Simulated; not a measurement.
# Tl3VSe4: the cost of one run

Code: an electronic-structure code. PAW datasets, plane waves, zero pressure. No spin polarisation and no zero-point or thermal motion.

## 1. Starting point

The symmetry is I-43m (No. 217, cubic); conventional cell a = 7.839 Å, 30.10 Å³ an atom. V has 4 Se at 2.28 Å; Tl has 4 Se at 3.20 Å; Se has 1 V at 2.28 Å and 3 Tl at 3.20 Å.

Structure file:

```
CELL_PARAMETERS angstrom
-3.91937 3.91937 3.91937
3.91937 -3.91937 3.91937
3.91937 3.91937 -3.91937
ATOMIC_POSITIONS crystal
V 0.00000 0.00000 0.00000
Tl 0.50000 0.50000 0.00000
Tl 0.50000 0.00000 0.50000
Tl 0.00000 0.50000 0.50000
Se 0.66379 0.66379 0.66379
Se 0.33621 0.00000 0.00000
Se 0.00000 0.33621 0.00000
Se 0.00000 0.00000 0.33621
```

## 2. Relaxing with PBE-D3(BJ)

Contents of input.yaml:

```yaml
crystal:
  lattice:
    - [-3.91936841, 3.91936841, 3.91936841]
    - [3.91936841, -3.91936841, 3.91936841]
    - [3.91936841, 3.91936841, -3.91936841]
  atoms:
    - { symbol: V, position: [0.0, 0.0, 0.0] }
    - { symbol: Tl, position: [0.5, 0.5, 0.0] }
    - { symbol: Tl, position: [0.5, 0.0, 0.5] }
    - { symbol: Tl, position: [0.0, 0.5, 0.5] }
    - { symbol: Se, position: [0.66378625, 0.66378625, 0.66378625] }
    - { symbol: Se, position: [0.33621375, 0.0, 0.0] }
    - { symbol: Se, position: [0.0, 0.33621375, 0.0] }
    - { symbol: Se, position: [0.0, 0.0, 0.33621375] }
kpoints:
  mp_grid: { grid: [4, 4, 4] }
hamiltonian:
  xc: pbe
  dispersion: d3bj
scf:
  occupations: { method: fermi_dirac, width: 0.02 }
relax:
  f_tol: 0.005
  cell: {}
output:
  write_density: true
  write_potential: true
  elf: true
  volumetric_format: npy
```

Run with:

```bash
> dft run input.yaml --threads 4 --pin off --max-ram 5529MiB --backend cpu --events-out ev --progress --plain --runs-dir out
```

What time and memory should one allow on 4 threads of Arm Neoverse V1, shared host?

About 16 s, with a peak of 0.71 GiB.
